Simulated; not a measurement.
# ZnAg: the cost of one run

Program: an electronic-structure code. Level of theory: DFT PBE, scalar-relativistic, plane waves, PAW. These are calculated values, not measurements.

**1. Starting point**

The cell holds 20 atoms (Ag10Zn10): a = 6.991 Å, b = 6.991 Å, c = 6.991 Å, α = 80.92°, β = 80.92°, γ = 80.92°.

The sites of an ideal bcc lattice, at a guessed lattice constant, take 10 Ag, 10 Zn (sublattices apart by semicolons), with a shake of 0.02 Å. Warren-Cowley parameters of the first shell (negative: unlike neighbours preferred): Ag-Zn -0.20. In a cell this small the draw can fall short of the order aimed at.

Its coordinates follow in the input file.

**2. Relaxing on a coarse mesh**

Cell and atoms move without symmetry, on a coarse mesh with loose thresholds.

The input, input.yaml:

```yaml
crystal:
  lattice:
    - [-4.81130148, 4.81130148, -1.60376716]
    - [-4.81130148, -1.60376716, 4.81130148]
    - [1.60376716, 4.81130148, 4.81130148]
  atoms:
    - { symbol: Zn, position: [0.5967750266, 0.1063107871, 0.1016072291] }
    - { symbol: Zn, position: [0.2981088159, 0.7944809066, 0.3003484886] }
    - { symbol: Zn, position: [0.3989198819, 0.400538352, 0.3970010198] }
    - { symbol: Zn, position: [0.9999071236, 0.4964863044, 0.5030982127] }
    - { symbol: Zn, position: [0.1037855456, 0.0987491383, 0.5931263983] }
    - { symbol: Zn, position: [0.6037274248, 0.5982709955, 0.599093683] }
    - { symbol: Zn, position: [0.7015830249, 0.1974572726, 0.6993799321] }
    - { symbol: Zn, position: [0.8039639728, 0.7983393672, 0.8013894291] }
    - { symbol: Zn, position: [0.9008105619, 0.3980632144, 0.9028430793] }
    - { symbol: Zn, position: [0.4042721131, 0.8958228962, 0.8985546456] }
    - { symbol: Ag, position: [0.0010787713, 0.9977188924, 0.9976356726] }
    - { symbol: Ag, position: [0.5023913973, 0.5068167028, 0.9958268469] }
    - { symbol: Ag, position: [0.0986319566, 0.6029076918, 0.1012538596] }
    - { symbol: Ag, position: [0.2040351972, 0.2009799118, 0.1978024593] }
    - { symbol: Ag, position: [0.6987743392, 0.6983584027, 0.1993422338] }
    - { symbol: Ag, position: [0.7986118906, 0.3040463282, 0.2955425458] }
    - { symbol: Ag, position: [0.4998128316, 0.9936988336, 0.5000756377] }
    - { symbol: Ag, position: [0.9024295067, 0.8962649494, 0.4029347184] }
    - { symbol: Ag, position: [0.1990380509, 0.7019739588, 0.7002107878] }
    - { symbol: Ag, position: [0.3077893367, 0.3012474533, 0.7993466174] }
  symmetry: { detect: false }
basis:
  ecutwfc: 420
kpoints:
  mp_grid: { grid: [2, 2, 2], shift: [0.5, 0.5, 0.5] }
hamiltonian:
  xc: pbe
scf:
  occupations: { method: gaussian, width: 0.1 }
  lower_state_search: "off"
output:
  forces: true
  stress: true
  eigenvalues: true
relax:
  adjacent_minimum: "off"
  f_tol: 0.04
  max_steps: 50
  cell: { stress_tol: 0.3 }
```

On the command line:

```bash
$ dft run input.yaml --threads 4 --pin off --max-ram 9216MiB --backend cpu --events-out ev --progress --plain --runs-dir out
```

**Question.** How long does this run take on 4 threads of Arm Neoverse V2, shared host, and how much memory does it need?

About 95 s, with a peak of 1.4 GiB.
